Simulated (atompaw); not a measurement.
# Lutetium: generating and testing a PAW (atompaw) potential

Task: generate the file, and judge it by its logarithmic derivatives, its ghosts and its cutoff.

Method: atompaw 4.2.0.5, PBE, scalar-relativistic.

**1. The atom and the settings**

The settings as typed:

```json
{
 "element": "lutetium (Lu, Z = 71)",
 "type": "PAW",
 "frozen core": "[Xe]",
 "valence charge": "17",
 "reference configuration": "4f14 5d1 6s0 6p0 (charge +2)",
 "partial waves": "6s (bound, empty): rc 3.00 bohr; 6s channel at -0.1 Ry: rc 3.00 bohr; 6p (bound, empty): rc 3.00 bohr; 6p channel at 0.05 Ry: rc 3.00 bohr; 5d (bound): rc 3.00 bohr; 5d channel at -0.75 Ry: rc 3.00 bohr; 4f (bound): rc 1.00 bohr; 4f channel at -0.6 Ry: rc 1.00 bohr",
 "local potential": "troulliermartins scheme with l = 4 at 1 Ry, radius 2.35 bohr",
 "core correction": "smooth core density matched at 2.15 bohr",
 "augmentation charge": "besselshape compensation charge, radius 2.20 bohr; PAW radius 3.00 bohr; waves and projectors: custom polynom vanderbiltortho"
}
```

The nodes and maxima of the atom's own shells, from an earlier all-electron run, set the scale for the radii.

All-electron outer shells of the reference configuration (PBE, scalar-relativistic, ld1.x):

```tsv
shell	level (eV)	outermost node (bohr)	outermost maximum (bohr)
5s	-75.77	0.57	1.04
5p	-46.33	0.61	1.19
4f	-24.31	–	0.47
6s	-16.48	1.40	2.79
5d	-15.06	0.68	1.73
6p	-11.40	1.68	3.49
```

**2. Generation**

Input file Lu.input:

```
Lu 71
GGA-PBE scalarrelativistic loggrid 2001 logderivrange -4 5 226
6 6 5 4 0 0
6 0 0
6 1 0
5 2 1
0 0 0
c
c
c
c
c
v
c
c
c
c
v
c
c
v
v
3
3.00 2.20 2.35 2.15
y
-0.1
n
y
0.05
n
y
-0.75
n
y
-0.6
n
custom polynom vanderbiltortho besselshape
4 1 troulliermartins
3.00
3.00
3.00
3.00
3.00
3.00
1.00
1.00
PWSCFOUT
UPFDX 0.0125d0 UPFXMIN -7.d0 UPFZMESH 71.d0
END
```

Started as:

```
atompaw < Lu.input > Lu.log
```

What the program wrote to the file Lu (summary file):

```text
 Completed calculations for Lu (AE)

 Exchange-correlation type: GGA, Perdew-Burke-Ernzerhof

 Radial integration grid is logarithmic 
 r0 =   9.6007809E-05 h =   6.8165544E-03   n =      2001 rmax =   8.0000000E+01

 Scalar relativistic calculation

 AEatom converged in  36 iterations
   nz     =  71.00
   delta  =       1.431598125549E-15

 All Electron Orbital energies:         
  n  l      occupancy      energy
  1  0      2.0000000E+00 -4.6496249E+03
  2  0      2.0000000E+00 -7.9236611E+02
  3  0      2.0000000E+00 -1.8040224E+02
  4  0      2.0000000E+00 -3.6778481E+01
  5  0      2.0000000E+00 -5.5692307E+00
  6  0      0.0000000E+00 -1.2108707E+00
  2  1      6.0000000E+00 -6.9713675E+02
  3  1      6.0000000E+00 -1.5183025E+02
  4  1      6.0000000E+00 -2.7405550E+01
  5  1      6.0000000E+00 -3.4054058E+00
  6  1      0.0000000E+00 -8.3761618E-01
  3  2      1.0000000E+01 -1.1755434E+02
  4  2      1.0000000E+01 -1.5185497E+01
  5  2      1.0000000E+00 -1.1070929E+00
  4  3      1.4000000E+01 -1.7867947E+00

 Total energy
   Total                    :   -29125.17162509003902

 ---
 Completed calculations for Lu (SC)

 Exchange-correlation type: GGA, Perdew-Burke-Ernzerhof

 Radial integration grid is logarithmic 
 r0 =   9.6007809E-05 h =   6.8165544E-03   n =      2001 rmax =   8.0000000E+01

 Scalar relativistic calculation

 SCatom converged in   4 iterations
   nz     =  71.00
   delta  =       1.161838193443E-16

 Valence Electron Orbital energies:         
  n  l      occupancy      energy
   6  0      0.0000000E+00 -1.2108707E+00
   6  1      0.0000000E+00 -8.3761618E-01
   5  2      1.0000000E+00 -1.1070929E+00
   4  3      1.4000000E+01 -1.7867947E+00

 Total energy
   Total                    :   -29125.17162510960043
   Valence                  :     -830.60915280507800

 PAW parameters: 
       lmax =            3
         rc =    3.0138951107168253     
        irc =         1520
   rc_shape =    2.2026475378551784     
    rc_vloc =    2.3580346097410141     
    rc_core =    2.1580596316952967     
   Vloc: Norm-conserving Troullier-Martins with l= 4;e=   1.0000E+00
   Projector type: polynomial pseudization + Vanderbilt ortho.
   Bessel compensation charge shape zeroed at   2.2026E+00

 Number of basis functions     8
 No.   n  nodes  l      Energy         Cp coeff         Occ
  1    6    5    0   -0.1210871E+01  0.4876523E+02  0.0000000E+00
  2  999    6    0   -0.1000000E+00  0.9254838E+00  0.0000000E+00
  3    6    4    1   -0.8376162E+00  0.1526257E+03  0.0000000E+00
  4  999    5    1    0.5000000E-01  0.1201230E+02  0.0000000E+00
  5    5    2    2   -0.1107093E+01 -0.2616463E+02  0.1000000E+01
  6  999    3    2   -0.7500000E+00 -0.2808623E+00  0.0000000E+00
  7    4    0    3   -0.1786795E+01  0.4695847E+02  0.1400000E+02
  8  999    1    3   -0.6000000E+00  0.9523898E+03  0.0000000E+00

 Eigenvalues of overlap operator (in the basis of projectors):
    1        9.30655336E-03
    2        4.21925431E-02
    3        1.03905807E+00
    4        3.49438716E+00
    5        1.63936515E+02
    6        1.69718472E+03
    7        2.41050946E+03
    8        1.07403449E+05

 Orbital leakage outside PAW augmentation regions
   orb  is_core?  %out_of_sphere
   1 0    T           0.00
   2 0    T           0.00
   3 0    T          -0.00
   4 0    T           0.00
   5 0    T           0.07
   6 0    F          50.99
   2 1    T          -0.00
   3 1    T           0.00
   4 1    T           0.00
   5 1    T           0.66
   6 1    F          76.49
   3 2    T           0.00
   4 2    T           0.00
   5 2    F          19.45
   4 3    F           0.14

 Summary of PAW energies
   Total valence energy     :   -830.60915493027983
   Smooth energy            :    143.08650721465023
   One center               :   -973.69566214493011
   Smooth kinetic           :    162.46912851678925
   Vloc energy              :    -12.19340193965188
   Smooth exch-corr         :    -16.89455796391253
   One-center xc            :   -582.74804834356235
```

Run time: 16 s. Hardware: 1 thread of Intel Xeon Platinum 8488C, shared host.

All-electron and pseudo partial waves u(r) = r·R(r), from the program's wave files:

```tsv
r (bohr)	6p AE	6p PS
0.115	-0.0757	-0.0007
0.231	-0.0199	-0.0026
0.346	0.1469	-0.0053
0.462	0.1396	-0.0085
0.577	0.0244	-0.0114
0.692	-0.1066	-0.0133
0.808	-0.2087	-0.0131
0.923	-0.2675	-0.0102
1.038	-0.2864	-0.0037
1.154	-0.2725	0.0072
1.269	-0.2345	0.0230
1.385	-0.1794	0.0442
1.500	-0.1143	0.0705
1.615	-0.0438	0.1020
1.731	0.0291	0.1385
1.846	0.1005	0.1787
1.962	0.1697	0.2223
2.077	0.2341	0.2673
2.192	0.2935	0.3128
2.308	0.3478	0.3579
2.423	0.3960	0.4005
2.538	0.4381	0.4399
2.654	0.4749	0.4753
2.769	0.5056	0.5056
2.885	0.5311	0.5311
3.000	0.5512	0.5512
```

**3. Does it scatter like the atom?**

Taken from the files of the generation run. The phase is arctan(r·u′/u) with u = r·R, unwrapped, with energies in Ry. A pole is an energy at which the radial function vanishes at the test radius. The pseudo phase is shifted by a multiple of π to meet the all-electron one at the reference energy. Levels narrower than the energy grid can be missing from the poles. The last column is the largest difference on the grid between −1 and +1 Ry.

| channel | radius (bohr) | reference (Ry) | poles AE | poles PS | window around the reference with phases within 0.05 rad (Ry) | largest difference near zero (rad) |
| --- | --- | --- | --- | --- | --- | --- |
| s | 3.01 | -1.21 | 0.48 | 0.48 | below 2.7 | 0.000 |
| p | 3.01 | -0.84 | -3.35, 1.79 | -3.50, 1.78 | -3.2 to 4.0 | 0.000 |
| d | 3.01 | -1.11 | -0.64, 4.11 | -0.64, 4.10 | the whole range | 0.000 |
| f | 3.01 | -1.79 | -1.78, 2.14 | -1.78, 2.16 | below 3.8 | 0.002 |

Phases (rad) along the scan:

```tsv
E (Ry)	f AE	f PS	p AE	p PS
-4.00	1.399	1.399	1.332	1.310
-3.52	1.387	1.387	1.000	-1.544
-3.04	1.372	1.372	-1.751	-1.765
-2.56	1.351	1.352	-1.817	-1.819
-2.08	1.319	1.319	-1.879	-1.880
-1.60	-1.825	-1.825	-1.977	-1.977
-1.12	-1.891	-1.891	-2.184	-2.184
-0.64	-1.986	-1.986	-2.826	-2.826
-0.16	-2.198	-2.198	-3.981	-3.981
0.32	-2.920	-2.919	-4.413	-4.413
0.80	-4.114	-4.112	-4.571	-4.571
1.28	-4.496	-4.495	-4.654	-4.655
1.76	-4.642	-4.640	-4.710	-4.711
2.24	-4.728	-4.725	-4.754	-4.756
2.72	-4.799	-4.793	-4.796	-4.801
3.20	-4.878	-4.866	-4.843	-4.853
3.68	-5.010	-4.976	-4.906	-4.932
4.16	-5.382	-5.230	-5.013	-5.093
4.64	-6.832	-6.253	-5.268	-5.694
```

**4. Plane-wave convergence, by spherical Bessel functions**

This step uses the generator's waves and projectors in a separate script. Basis: spherical Bessel functions vanishing at 20 bohr, q² up to the cutoff; potential fixed at the reference.

All-electron valence levels (Ry): 6s -1.2109, 6p -0.8376, 5d -1.1071, 4f -1.7868. The lowest levels of each channel (Ry) by cutoff; the last column sums, over occupied levels, occupation times the distance from the level at 400 Ry. A positive value at high cutoff is not a bound level.

```tsv
cutoff (Ry)	s #1	s #2	p #1	p #2	d #1	f #1	Σ f·Δε (mRy)
8	-17.2846	-1.2106	-2.9508	-0.8373	-1.1022	-0.3155	20602.3
18	-19.9037	-1.2109	-3.5589	-0.8376	-1.1070	-0.3179	20564.1
35	-20.1542	-1.2109	-3.5680	-0.8376	-1.1071	-0.3232	20489.0
55	-20.1565	-1.2109	-3.5681	-0.8376	-1.1071	-0.3654	19898.2
90	-20.1566	-1.2109	-3.5681	-0.8376	-1.1071	-1.6609	1760.8
140	-20.1566	-1.2109	-3.5681	-0.8376	-1.1071	-1.7759	151.6
230	-20.1566	-1.2109	-3.5681	-0.8376	-1.1071	-1.7860	10.2
260	-20.1566	-1.2109	-3.5681	-0.8376	-1.1071	-1.7861	8.1
400	-20.1566	-1.2109	-3.5681	-0.8376	-1.1071	-1.7867	0.0
```

The sum stays within 10 mRy from 260 Ry and within 1 mRy only somewhere over 300 Ry. The sum leaves out empty levels, which can need more. Ghost test: ghost states, bound below the all-electron valence or empty levels of the same l: s at -274.2 eV, p at -48.5 eV.

**5. Outcome**

| quantity | value |
| --- | --- |
| cutoffs for 10 and 1 mRy, occupied levels | 260 Ry and over 300 Ry |
| bound ghosts | s at -274.24 eV, p at -48.55 eV |
| largest phase difference near zero energy, channels read | 0.002 rad |
| lowest eigenvalue of the overlap (Bessel basis) | 0.040 (s) |
| share of valence orbitals outside the PAW sphere | 6s 51 %, 6p 76 %, 5d 19 %, 4f 0 % |
| UPF file | written |

What this shows: A bound ghost (s, p) makes it unfit for use: electrons can fall into a state that the atom doesn't have. Close by lies the frozen 5p level (-46.3 eV). By its cutoff, 260 Ry for the looser tolerance, it is very hard. The tighter tolerance needs over 300 Ry, and converged work needs a cutoff nearer that. The slowest occupied level is 4f: taken alone it needs 230 Ry to come within 1 mRy, against 10 Ry for 5d. Near zero energy the phases of the channels with partial waves agree within 0.002 rad. These are tests on the free atom; a crystal test is still owed.
